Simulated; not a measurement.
# TaW: a trial structure relaxed, part 2 of 2

Aim: relax a trial structure of TaW and see where it ends.

DFT PBE, scalar-relativistic, plane waves, PAW.

## 4. Another rough relaxation

The end of the coarse run is made exact in the group found at a tolerance of 0.06 Å and reduced to its primitive cell.

Input file input.yaml:

```yaml
crystal:
  lattice:
    - [2.7100094305, 0.0, 0.0]
    - [0.0, 2.7100094305, 0.0]
    - [0.0, 0.0, 5.3133997839]
  atoms:
    - { symbol: Ta, position: [0.0, 0.0, 0.0] }
    - { symbol: W, position: [0.0, 0.0, 0.5] }
basis:
  ecutwfc: 420
kpoints:
  mp_grid: { grid: [6, 6, 4] }
hamiltonian:
  xc: pbe
scf:
  occupations: { method: gaussian, width: 0.1 }
  lower_state_search: "off"
output:
  forces: true
  stress: true
  eigenvalues: true
relax:
  adjacent_minimum: "off"
  f_tol: 0.04
  max_steps: 70
  cell: { stress_tol: 0.4 }
```

Started as:

```console
$ dft run input.yaml --threads 1 --pin off --max-ram 2560MiB --backend cpu --events-out ev --progress --plain --runs-dir out
```

Standard output, shortened:

```text
[...]
relax step   5: F+E_penalty+E_count = -20314.63681082 eV  Δ(F+E_penalty+E_count) = +6.668e-5 eV  max|allowed force component| = 4.938e-29 eV/Å  Δτ_max = 0.0000 Å  P = +0.163 GPa  Ω = 38.828 Å³  stress off target by 3.46e-1 GPa  SCF on the basis re-selected at this cell (its energy is not [...]
SCF converged after 7 iterations
Free energy (F): -20314.636811 eV
[...]
E sigma→0 (E₀):  -20314.633606 eV
[...]
--- Relaxed structure (4 steps of the walk, 3 accepted, 1 SCFs on fresh bases) ---
  F+E_penalty+E_count = -20314.63681082 eV   max|allowed force component| = 4.938e-29 eV/Å   (the final SCF, on the basis selected at the relaxed cell)
  cell:  # Å, volume = 38.8280 Å³
    - [2.6848963311615344, 0.0, 0.0]
    - [0.0, 2.6848963311615344, 0.0]
    - [0.0, 0.0, 5.386287415257552]
  atoms:
    - { symbol: Ta, position: [0.0, 0.0, 0.0] }
    - { symbol: W, position: [0.0, 0.0, 0.5] }
```

It took 17 s on 1 thread of Intel Xeon at 2.50GHz (Skylake/Cascade Lake), shared host; peak memory 0.34 GiB.

## 5. Relaxation on the finer mesh

The end of the coarse run is made exact in the group found at a tolerance of 0.06 Å and reduced to its primitive cell.

Input file input.yaml:

```yaml
crystal:
  lattice:
    - [2.6848963312, 0.0, 0.0]
    - [0.0, 2.6848963312, 0.0]
    - [0.0, 0.0, 5.3862874153]
  atoms:
    - { symbol: Ta, position: [0.0, 0.0, 0.0] }
    - { symbol: W, position: [0.0, 0.0, 0.5] }
basis:
  ecutwfc: 420
kpoints:
  mp_grid: { grid: [20, 20, 10] }
hamiltonian:
  xc: pbe
scf:
  occupations: { method: gaussian, width: 0.1 }
output:
  forces: true
  stress: true
  eigenvalues: true
  write_density: true
  write_potential: true
  elf: true
  volumetric_format: npy
relax:
  adjacent_minimum: "off"
  f_tol: 0.01
  max_steps: 80
  cell: { stress_tol: 0.05 }
```

Started as:

```console
$ dft run input.yaml --threads 1 --pin off --max-ram 2560MiB --backend cpu --events-out ev --progress --plain --runs-dir out
```

Standard output:

```text
Warning: RAYON_NUM_THREADS=1 ignored (pool sized by the plan → 1); use --threads N
[... 9 set-up lines as earlier in the session ...]
Crystal: 2 atoms, lattice volume = 38.828 Å³
Basis set: ecut = 420 eV, 759 PW (Γ), exchange–correlation on 36×36×80 points (8 copies of the dense FFT grid, shifted against one another)
Bands: 18, of which v1, the nominal top of the filled ones, is band 14 counted from 1 (13 counted from 0)
Symmetry: 16 space group operations
Space group: P4/mmm (ITA 123), of the structure as read, at distance tolerance 3.4e-5 Å
k-points: 396 of 4000
[... 8 set-up lines as earlier in the session ...]
SCF iter   1: F=—  HF=-20314.629467 eV  |F-HF|=—  |Δ(HF+E_count)|=         —  Δρ=4.65e-3  dr2=6.52e-3  ethr=1.77e-3  ⟨swp⟩=5.0  Hψ=33102  notcnv=0
preconditioner: auto → none  [metal: Δε(μ)=0.005 eV  Ē_g=4.874 eV  σ=0.100 eV  W_gap=0.03  n_scr=8 (ndim 8)  ℏωp=19.8 eV  f_vac=0.000  D(μ)=1.01/eV (n_scr^D=2)  sad-step TF]
SCF iter   2: F=—  HF=-20314.630064 eV  |F-HF|=—  |Δ(HF+E_count)|=   5.97e-4  Δρ=2.93e-3  dr2=4.27e-3  ethr=2.42e-5  ⟨swp⟩=1.1  Hψ=10506  notcnv=0
SCF iter   3: F=—  HF=-20314.630049 eV  |F-HF|=—  |Δ(HF+E_count)|=   1.42e-5  Δρ=3.57e-4  dr2=4.19e-5  ethr=1.58e-5  ⟨swp⟩=1.2  Hψ=7087  notcnv=0
SCF iter   4: F=—  HF=-20314.630032 eV  |F-HF|=—  |Δ(HF+E_count)|=   1.74e-5  Δρ=9.22e-5  dr2=8.38e-6  ethr=1.55e-7  ⟨swp⟩=2.0  Hψ=9078  notcnv=0
SCF iter   5: F=—  HF=-20314.630032 eV  |F-HF|=—  |Δ(HF+E_count)|=   2.49e-7  Δρ=3.16e-5  dr2=7.78e-7  ethr=3.10e-8  ⟨swp⟩=1.1  Hψ=7051  notcnv=0
SCF iter   6: F=-20314.630032 eV  HF=-20314.630032 eV  |F-HF|=9.05e-9  |Δ(HF+E_count)|=   7.46e-8  Δρ=4.69e-6  dr2=1.28e-8  ethr=3.70e-10  ⟨swp⟩=9.6  Hψ=41695  notcnv=0
the search or the solves at the SCF's close seem to have found levels that the self-consistency loop had missed (the run counts 1). By its estimate they hold under 1e-12 electrons; where the run keeps them, the occupations were computed again with them
SCF 1 converged in 6 iterations: F = -20314.630032 eV  dr2 = 1.28e-8
relax step   1: F+E_penalty+E_count = -20314.63003162 eV  Δ(F+E_penalty+E_count) = +0.000e0 eV  max|allowed force component| = 2.280e-31 eV/Å  Δτ_max = 0.0000 Å  P = -0.437 GPa  Ω = 38.828 Å³  (6 SCF iters, dr2 threshold 1.00e-7 eV, accepted)
Crystal: 2 atoms, lattice volume = 38.547 Å³
Basis set: ecut = 420 eV, 749 PW (Γ), exchange–correlation on 36×36×80 points (8 copies of the dense FFT grid, shifted against one another)
[... 2 set-up lines as earlier in the session ...]
iter 1 solved again at ethr=3.80e-6 eV; its pass at ethr=3.10e-3 eV (dr2=1.03e-3 eV) is discarded
SCF iter   1: F=—  HF=-20314.629498 eV  |F-HF|=—  |Δ(HF+E_count)|=         —  Δρ=1.42e-3  dr2=1.30e-3  ethr=3.80e-6  ⟨swp⟩=1.9  Hψ=41390  notcnv=0
preconditioner: auto → none  [metal: Δε(μ)=0.013 eV  Ē_g=4.911 eV  σ=0.100 eV  W_gap=0.07  n_scr=8 (ndim 8)  ℏωp=19.8 eV  f_vac=0.000  D(μ)=0.92/eV (n_scr^D=2)]
SCF iter   2: F=—  HF=-20314.629162 eV  |F-HF|=—  |Δ(HF+E_count)|=   3.36e-4  Δρ=4.45e-4  dr2=8.36e-5  ethr=3.80e-6  ⟨swp⟩=2.2  Hψ=9166  notcnv=0
SCF iter   3: F=—  HF=-20314.629132 eV  |F-HF|=—  |Δ(HF+E_count)|=   3.06e-5  Δρ=1.04e-4  dr2=2.20e-6  ethr=3.10e-7  ⟨swp⟩=2.6  Hψ=10352  notcnv=0
iter 4 did not close the SCF: its close was put off for the readings that it lacked (scf_convergence_deferred on its scf_iter line)
SCF iter   4: F=-20314.629132 eV  HF=-20314.629132 eV  |F-HF|=2.19e-8  |Δ(HF+E_count)|=   7.35e-7  Δρ=1.86e-5  dr2=5.67e-8  ethr=8.14e-9  ⟨swp⟩=2.0  Hψ=9222  notcnv=0
iter 5 did not close the SCF: its close was put off for the readings that it lacked (scf_convergence_deferred on its scf_iter line)
SCF iter   5: F=-20314.629132 eV  HF=-20314.629132 eV  |F-HF|=5.46e-10  |Δ(HF+E_count)|=   2.79e-8  Δρ=2.86e-6  dr2=1.28e-9  ethr=2.10e-10  ⟨swp⟩=2.2  Hψ=10125  notcnv=0
SCF iter   6: F=-20314.629132 eV  HF=-20314.629132 eV  |F-HF|=7.28e-12  |Δ(HF+E_count)|=  7.13e-10  Δρ=3.35e-7  dr2=2.54e-11  ethr=4.75e-12  ⟨swp⟩=4.7  Hψ=36842  notcnv=0
SCF 2 converged in 6 iterations: F = -20314.629132 eV  dr2 = 2.54e-11
relax step   2: F+E_penalty+E_count = -20314.62913228 eV  Δ(F+E_penalty+E_count) = +8.993e-4 eV  max|allowed force component| = 9.861e-32 eV/Å  Δτ_max = 0.0000 Å  P = +0.862 GPa  Ω = 38.547 Å³  energy of the carried Pulay correction = +9.039e-5 eV  (6 SCF iters, dr2 threshold 2.00e-7 eV, rejected (line search))
Crystal: 2 atoms, lattice volume = 38.757 Å³
Basis set: ecut = 420 eV, 757 PW (Γ), exchange–correlation on 36×36×80 points (8 copies of the dense FFT grid, shifted against one another)
iter 1 solved again at ethr=2.07e-6 eV; its pass at ethr=3.10e-3 eV (dr2=5.59e-4 eV) is discarded
SCF iter   1: F=—  HF=-20314.630989 eV  |F-HF|=—  |Δ(HF+E_count)|=         —  Δρ=9.15e-4  dr2=7.63e-4  ethr=2.07e-6  ⟨swp⟩=2.0  Hψ=40559  notcnv=0
preconditioner: auto → none  [metal: Δε(μ)=0.012 eV  Ē_g=4.883 eV  σ=0.100 eV  W_gap=0.07  n_scr=8 (ndim 8)  ℏωp=19.8 eV  f_vac=0.000  D(μ)=0.98/eV (n_scr^D=2)]
SCF iter   2: F=—  HF=-20314.630847 eV  |F-HF|=—  |Δ(HF+E_count)|=   1.42e-4  Δρ=2.88e-4  dr2=4.64e-5  ethr=2.07e-6  ⟨swp⟩=2.0  Hψ=8542  notcnv=0
SCF iter   3: F=—  HF=-20314.630821 eV  |F-HF|=—  |Δ(HF+E_count)|=   2.59e-5  Δρ=7.13e-5  dr2=1.54e-6  ethr=1.72e-7  ⟨swp⟩=1.9  Hψ=7906  notcnv=0
SCF iter   4: F=—  HF=-20314.630821 eV  |F-HF|=—  |Δ(HF+E_count)|=   4.19e-7  Δρ=1.58e-5  dr2=5.04e-8  ethr=5.71e-9  ⟨swp⟩=2.1  Hψ=9181  notcnv=0
SCF iter   5: F=—  HF=-20314.630821 eV  |F-HF|=—  |Δ(HF+E_count)|=   1.03e-8  Δρ=2.10e-6  dr2=1.05e-9  ethr=1.87e-10  ⟨swp⟩=2.0  Hψ=11663  notcnv=0
SCF iter   6: F=—  HF=-20314.630821 eV  |F-HF|=—  |Δ(HF+E_count)|=  4.37e-11  Δρ=3.76e-7  dr2=3.45e-11  ethr=3.87e-12  ⟨swp⟩=2.3  Hψ=10127  notcnv=0
SCF iter   7: F=-20314.630821 eV  HF=-20314.630821 eV  |F-HF|=1.09e-11  |Δ(HF+E_count)|=  7.28e-12  Δρ=5.98e-8  dr2=2.28e-12  ethr=1.00e-12  ⟨swp⟩=5.6  Hψ=27873  notcnv=0
the search or the solves at the SCF's close seem to have found levels that the self-consistency loop had missed (the run counts 1). By its estimate they hold under 1e-12 electrons; where the run keeps them, the occupations were computed again with them
SCF 3 converged in 7 iterations: F = -20314.630821 eV  dr2 = 2.28e-12
relax step   3: F+E_penalty+E_count = -20314.63082096 eV  Δ(F+E_penalty+E_count) = -7.893e-4 eV  max|allowed force component| = 7.889e-31 eV/Å  Δτ_max = 0.0000 Å  P = -0.123 GPa  Ω = 38.757 Å³  energy of the carried Pulay correction = +2.264e-5 eV  (7 SCF iters, accepted)
Crystal: 2 atoms, lattice volume = 38.707 Å³
iter 1 solved again at ethr=3.26e-7 eV; its pass at ethr=3.10e-3 eV (dr2=8.80e-5 eV) is discarded
SCF iter   1: F=—  HF=-20314.630867 eV  |F-HF|=—  |Δ(HF+E_count)|=         —  Δρ=2.16e-4  dr2=8.84e-5  ethr=3.26e-7  ⟨swp⟩=2.0  Hψ=39622  notcnv=0
preconditioner: auto → none  [metal: Δε(μ)=0.005 eV  Ē_g=4.889 eV  σ=0.100 eV  W_gap=0.03  n_scr=8 (ndim 8)  ℏωp=19.8 eV  f_vac=0.000  D(μ)=1.00/eV (n_scr^D=2)]
SCF iter   2: F=—  HF=-20314.630842 eV  |F-HF|=—  |Δ(HF+E_count)|=   2.49e-5  Δρ=6.54e-5  dr2=4.24e-6  ethr=3.26e-7  ⟨swp⟩=1.1  Hψ=7167  notcnv=0
SCF iter   3: F=—  HF=-20314.630840 eV  |F-HF|=—  |Δ(HF+E_count)|=   1.95e-6  Δρ=2.15e-5  dr2=3.25e-7  ethr=1.57e-8  ⟨swp⟩=1.2  Hψ=7198  notcnv=0
iter 4 did not close the SCF: its close was put off for the readings that it lacked (scf_convergence_deferred on its scf_iter line)
SCF iter   4: F=-20314.630840 eV  HF=-20314.630840 eV  |F-HF|=2.23e-9  |Δ(HF+E_count)|=   2.28e-8  Δρ=4.46e-6  dr2=6.89e-9  ethr=1.20e-9  ⟨swp⟩=1.8  Hψ=7965  notcnv=0
iter 5 did not close the SCF: its close was put off for the readings that it lacked (scf_convergence_deferred on its scf_iter line)
SCF iter   5: F=-20314.630840 eV  HF=-20314.630840 eV  |F-HF|=5.46e-11  |Δ(HF+E_count)|=  4.44e-10  Δρ=6.52e-7  dr2=1.11e-10  ethr=2.55e-11  ⟨swp⟩=2.1  Hψ=11158  notcnv=0
SCF iter   6: F=-20314.630840 eV  HF=-20314.630840 eV  |F-HF|=1.82e-11  |Δ(HF+E_count)|=  3.64e-12  Δρ=1.12e-7  dr2=9.16e-12  ethr=1.00e-12  ⟨swp⟩=4.5  Hψ=31691  notcnv=0
SCF 4 converged in 6 iterations: F = -20314.630840 eV  dr2 = 9.16e-12
relax step   4: F+E_penalty+E_count = -20314.63083971 eV  Δ(F+E_penalty+E_count) = -1.875e-5 eV  max|allowed force component| = 1.479e-31 eV/Å  Δτ_max = 0.0000 Å  P = +0.106 GPa  Ω = 38.707 Å³  energy of the carried Pulay correction = +3.873e-5 eV  (6 SCF iters, accepted)
Crystal: 2 atoms, lattice volume = 38.730 Å³
iter 1 solved again at ethr=7.04e-8 eV; its pass at ethr=3.10e-3 eV (dr2=1.90e-5 eV) is discarded
SCF iter   1: F=—  HF=-20314.630860 eV  |F-HF|=—  |Δ(HF+E_count)|=         —  Δρ=1.01e-4  dr2=1.91e-5  ethr=7.04e-8  ⟨swp⟩=2.0  Hψ=39713  notcnv=0
preconditioner: auto → none  [metal: Δε(μ)=0.002 eV  Ē_g=4.886 eV  σ=0.100 eV  W_gap=0.01  n_scr=8 (ndim 8)  ℏωp=19.8 eV  f_vac=0.000  D(μ)=0.99/eV (n_scr^D=2)]
SCF iter   2: F=—  HF=-20314.630841 eV  |F-HF|=—  |Δ(HF+E_count)|=   1.96e-5  Δρ=3.02e-5  dr2=9.19e-7  ethr=7.04e-8  ⟨swp⟩=1.1  Hψ=7168  notcnv=0
SCF iter   3: F=—  HF=-20314.630841 eV  |F-HF|=—  |Δ(HF+E_count)|=   1.25e-7  Δρ=9.92e-6  dr2=6.85e-8  ethr=3.40e-9  ⟨swp⟩=1.2  Hψ=7204  notcnv=0
iter 4 did not close the SCF: its close was put off for the readings that it lacked (scf_convergence_deferred on its scf_iter line)
SCF iter   4: F=-20314.630841 eV  HF=-20314.630841 eV  |F-HF|=6.15e-10  |Δ(HF+E_count)|=   4.72e-9  Δρ=2.01e-6  dr2=1.56e-9  ethr=2.54e-10  ⟨swp⟩=1.9  Hψ=8012  notcnv=0
iter 5 did not close the SCF: its close was put off for the readings that it lacked (scf_convergence_deferred on its scf_iter line)
SCF iter   5: F=-20314.630841 eV  HF=-20314.630841 eV  |F-HF|=7.28e-12  |Δ(HF+E_count)|=  1.38e-10  Δρ=3.17e-7  dr2=2.83e-11  ethr=5.79e-12  ⟨swp⟩=2.1  Hψ=11094  notcnv=0
SCF iter   6: F=-20314.630841 eV  HF=-20314.630841 eV  |F-HF|=0.00e0  |Δ(HF+E_count)|=    0.00e0  Δρ=5.46e-8  dr2=1.73e-12  ethr=1.00e-12  ⟨swp⟩=4.5  Hψ=29127  notcnv=0
SCF 5 converged in 6 iterations: F = -20314.630841 eV  dr2 = 1.73e-12
relax step   5: F+E_penalty+E_count = -20314.63084050 eV  Δ(F+E_penalty+E_count) = -7.934e-7 eV  max|allowed force component| = 6.915e-30 eV/Å  Δτ_max = 0.0000 Å  P = -0.000 GPa  Ω = 38.730 Å³  energy of the carried Pulay correction = +3.129e-5 eV  (6 SCF iters, accepted)
Basis set: ecut = 420 eV, 757 PW (Γ), exchange–correlation on 36×36×72 points (8 copies of the dense FFT grid, shifted against one another)
Initial wavefunctions: pseudopotential atomic-orbital guess (no wavefunctions were taken with the density)
iter 1 solved again at ethr=3.38e-8 eV; its pass at ethr=3.10e-3 eV (dr2=9.11e-6 eV) is discarded
SCF iter   1: F=—  HF=-20314.630834 eV  |F-HF|=—  |Δ(HF+E_count)|=         —  Δρ=7.91e-6  dr2=3.06e-9  ethr=3.38e-8  ⟨swp⟩=4.1  Hψ=52524  notcnv=0
preconditioner: auto → none  [metal: Δε(μ)=0.003 eV  Ē_g=4.886 eV  σ=0.100 eV  W_gap=0.02  n_scr=8 (ndim 8)  ℏωp=19.8 eV  f_vac=0.000  D(μ)=0.99/eV (n_scr^D=2)]
SCF iter   2: F=—  HF=-20314.630811 eV  |F-HF|=—  |Δ(HF+E_count)|=   2.30e-5  Δρ=3.90e-6  dr2=6.99e-10  ethr=1.13e-11  ⟨swp⟩=2.7  Hψ=13469  notcnv=0
SCF iter   3: F=—  HF=-20314.630811 eV  |F-HF|=—  |Δ(HF+E_count)|=  7.57e-10  Δρ=4.95e-7  dr2=7.75e-11  ethr=2.59e-12  ⟨swp⟩=2.8  Hψ=12438  notcnv=0
iter 4 did not close the SCF: its close was put off for the readings that it lacked (scf_convergence_deferred on its scf_iter line)
SCF iter   4: F=-20314.630811 eV  HF=-20314.630811 eV  |F-HF|=3.64e-12  |Δ(HF+E_count)|=  3.64e-12  Δρ=1.49e-7  dr2=4.07e-12  ethr=1.00e-12  ⟨swp⟩=1.0  Hψ=7128  notcnv=0
iter 5 did not close the SCF: its close was put off for the readings that it lacked (scf_convergence_deferred on its scf_iter line)
SCF iter   5: F=-20314.630811 eV  HF=-20314.630811 eV  |F-HF|=7.28e-12  |Δ(HF+E_count)|=  3.64e-12  Δρ=4.74e-8  dr2=4.17e-13  ethr=1.00e-12  ⟨swp⟩=1.0  Hψ=7128  notcnv=0
iter 6 did not close the SCF: its close was put off for the readings that it lacked (scf_convergence_deferred on its scf_iter line)
SCF iter   6: F=-20314.630811 eV  HF=-20314.630811 eV  |F-HF|=3.64e-12  |Δ(HF+E_count)|=  3.64e-12  Δρ=5.68e-9  dr2=7.14e-15  ethr=1.00e-12  ⟨swp⟩=1.0  Hψ=7128  notcnv=0
iter 7 did not close the SCF: its close was put off for the readings that it lacked (scf_convergence_deferred on its scf_iter line)
SCF iter   7: F=-20314.630811 eV  HF=-20314.630811 eV  |F-HF|=3.64e-12  |Δ(HF+E_count)|=    0.00e0  Δρ=7.98e-10  dr2=1.26e-16  ethr=1.00e-12  ⟨swp⟩=1.0  Hψ=7128  notcnv=0
SCF iter   8: F=-20314.630811 eV  HF=-20314.630811 eV  |F-HF|=3.64e-12  |Δ(HF+E_count)|=  1.09e-11  Δρ=1.99e-10  dr2=7.84e-18  ethr=1.00e-12  ⟨swp⟩=2.2  Hψ=17791  notcnv=0
SCF 6 converged in 8 iterations: F = -20314.630811 eV  dr2 = 7.84e-18
relax step   6: F+E_penalty+E_count = -20314.63081115 eV  Δ(F+E_penalty+E_count) = +2.936e-5 eV  max|allowed force component| = 6.976e-30 eV/Å  Δτ_max = 0.0000 Å  P = -0.001 GPa  Ω = 38.730 Å³  stress off target by 1.34e-3 GPa  SCF on the basis re-selected at this cell (its energy is not comparable with the rows above)  (8 SCF iters)
basis re-selected at this cell: Δ(F+E_penalty+E_count) = +2.936e-5 eV, ΔP = -0.000 GPa vs the last step (what re-selecting the basis moved, of the pressure what is left beyond the Pulay correction that the steps carried, after the strain that the cell walked since its last selection, with what the two solves' SCF thresholds leave and, on support functions, any second-order correction that the steps lacked; it is no measure of the basis error at this ecutwfc). The dense FFT grid was sized anew with the basis: this SCF ran on 18×18×36 points, the steps before it on 18×18×40, so part of this shift can come from that change (see relax.cell in the input reference). This SCF's stress stands 1.34e-3 GPa from its target on what of the cell is left free (relax.cell.stress_tol is 5.00e-2 GPa) and its largest allowed force component is 6.98e-30 eV/Å (relax.f_tol is 1.00e-2 eV/Å): within both
SCF converged after 8 iterations
Free energy (F): -20314.630811 eV
Harris-Foulkes:  -20314.630811 eV  (|F-HF|=3.64e-12)
Internal energy: -20314.625869 eV  (E = F + TS)
E sigma→0 (E₀):  -20314.628340 eV
Entropy (-TS):   -0.004942 eV (-2.471 meV/atom)
Fermi energy:    17.524115 eV
--- Per-component energies (eV) ---
  E_band       = -269.135210
  E_kinetic    = 812.317858
  E_local      = -1436.707175  (includes V_loc(G=0)·N_el)
  E_nonlocal   = 19.109781
  E_hartree    = 506.966419
  E_xc         = -482.875005
  E_vxc        = -439.601290  (∫ρ·V_xc dr)
  E_paw        = -16959.603592  (= ΣΔE_a)
  E_vpaw       = -238.187324  (= ΣTr[D̂ρ^β])
  E_aug_tail   = 0.000104  (compensation charges beyond the density's cutoff)
  E_ewald      = -2773.834258
  E_smearing   = -0.004942  (= −TS)
  E_closure    = 0.000000  (closes the sum)
  Σ components = -20314.630811   (vs F -20314.630811, Δ=0.00e0)
--- Forces (eV/Å), atoms counted from 1 ---
  atom   1  Ta     0.00000000    -0.00000000     0.00000000
  atom   2  W     -0.00000000    -0.00000000     0.00000000
  max |Σ_I F_I| component: 9.17e-30 eV/Å
--- Stress (GPa, compression-positive) ---
       -0.000124       0.000000      -0.000000
        0.000000      -0.000124       0.000000
       -0.000000       0.000000      -0.001344
  P = ⅓ Tr σ = -0.0005 GPa (-0.005 kbar)
--- Band table (eV; the first three rows and the last of 396) ---
  k-point 0: bands = ["-56.2377", "-50.0409", "-20.6304", "-19.9663", "-19.9663", "-16.5855", "-15.9047", "-15.9047", "9.6241", "13.1141", "13.9380", "14.0896", "15.1810", "17.1755", "19.0718", "19.0718", "22.2647", "23.1018"]
  k-point 1: bands = ["-56.2377", "-50.0410", "-20.6232", "-19.9663", "-19.9663", "-16.5974", "-15.9048", "-15.9048", "9.7032", "13.0070", "13.9537", "14.1630", "15.1594", "17.1736", "19.1328", "19.1328", "22.2665", "22.9645"]
  k-point 2: bands = ["-56.2376", "-50.0411", "-20.6043", "-19.9662", "-19.9662", "-16.6289", "-15.9051", "-15.9051", "9.9309", "12.7082", "13.9973", "14.3917", "15.1001", "17.1138", "19.3103", "19.3103", "22.2713", "22.5981"]
  k-point 395: bands = ["-56.0883", "-49.8271", "-20.8769", "-20.8769", "-20.3218", "-17.0980", "-17.0980", "-16.3895", "13.3118", "13.7235", "15.9207", "15.9207", "16.5977", "16.5977", "18.5074", "19.4112", "24.6678", "26.3983"]
--- Relaxed structure (5 steps of the walk, 4 accepted, 1 SCFs on fresh bases) ---
  F+E_penalty+E_count = -20314.63081115 eV   max|allowed force component| = 6.976e-30 eV/Å   (the final SCF, on the basis selected at the relaxed cell)
  cell:  # Å, volume = 38.7303 Å³
    - [2.6864507343530306, -1.431609026075563e-35, 0.0]
    - [-1.431609026075563e-35, 2.6864507343530306, 0.0]
    - [0.0, 0.0, 5.366518660865132]
  atoms:
    - { symbol: Ta, position: [-1.1768531910496838e-35, -2.8020314072611516e-36, 0.0] }
    - { symbol: W, position: [1.1768531910496838e-35, 2.8020314072611516e-36, 0.5] }
```

Run time: 3 min. Hardware: 1 thread of Intel Xeon at 2.50GHz (Skylake/Cascade Lake), shared host; peak memory 0.56 GiB.

Step by step:

```csv
step,energy from step 1 (eV/cell),largest force component (eV/Å),pressure (GPa),volume (Å³)
1,0.0000,0.0000,-0.44,38.83
2,0.0009,0.0000,0.86,38.55
3,-0.0008,0.0000,-0.12,38.76
4,-0.0008,0.0000,0.11,38.71
5,-0.0008,0.0000,0.00,38.73
6,-0.0008,0.0000,0.00,38.73
```

Step 1 is the start. Step 6 repeats the geometry before it on a plane-wave basis chosen anew for that cell, so its energy need not be comparable with the rows above. Step 2 was tried and not accepted.

|  | before | after | change |
| --- | --- | --- | --- |
| a (Å) | 2.685 | 2.686 | +0.1 % |
| b (Å) | 2.685 | 2.686 | +0.1 % |
| c (Å) | 5.386 | 5.367 | -0.4 % |
| volume (Å³/atom) | 19.41 | 19.37 | -0.3 % |
| shortest distance (Å) | 2.685 | 2.683 | -0.1 % |
| space group (0.01 Å) | P4/mmm | P4/mmm | same |

Forces and stress were held to the start's 16 operations: a distortion of lower symmetry was not tested.

Density in a lattice plane of the grid's cell (edges 2.69 and 5.37 Å, at 0.000 of the third edge), which holds Ta and W.

Ten even steps from ' ' (0.20 e/Å³) to '@' (5.18 e/Å³):
```
##%%##==..      ..==##%%
##**==::          ::==**
--::..              ..::
                        
                        
..                      
----..              ..--
%%##++::          ::++##
@@@@%%==..      ..==%%@@
##@@@@++::      ::++@@@@
@@@@%%==..      ..==%%@@
%%##++::          ::++##
----..              ..--
..                      
                        
                        
--::..              ..::
##**==::          ::==**
##%%##==..      ..==##%%
++##%%++::      ::++%%##
```
Columns run along the first of these edges and rows up along the second, over one cell in 12 and 20 even steps from the bottom left corner. Atoms in the plane (fractional): Ta at (1.00, 0.00), W at (0.00, 0.50).

ELF in the same plane.

Ten even steps from '0' (0.00) to '9' (0.73):
```
369964546996
998633533689
875324542357
543345654334
555556765555
554456765445
875335653357
998534543589
469855655896
038975657983
469855655896
998534543589
875335653357
554456765445
555556765555
543345654334
875324542357
998633533689
369964546996
028975557982
```
Columns run along the first of these edges and rows up along the second, over one cell in 12 and 20 even steps from the bottom left corner. Atoms in the plane (fractional): Ta at (1.00, 0.00), W at (0.00, 0.50).

Both are smooth fields of the valence electrons: close to the nuclei they are not physical.

Outside the cores ELF peaks at 0.58 between the atoms, 1.9 Å from Ta.

## 6. Results

This closing draws on all 2 parts. Changes of volume or cell count from the first structure of part 1.

```
                              quantity                                                                      value
symmetry at the end (tolerance 0.05 Å)                                               space group P4/mmm (No. 123)
                     conventional cell  a = 2.686 Å, b = 2.686 Å, c = 5.367 Å, α = 90.00°, β = 90.00°, γ = 90.00°
                                volume                                                              19.37 Å³/atom
              energy over the elements                                                              +1.22 eV/atom
                       gap on the mesh                                                               none (metal)
```

What this shows: The symmetry goes from space group Pmm2 (No. 25) to space group P4/mmm (No. 123), and the volume per atom shrinks by 4.8 % from the first guess. The formation energy is positive, so the separate elements lie lower. No finished test with a distortion of lower symmetry is shown, so the end may be a saddle point. Spin-orbit coupling is left out for Ta, W.
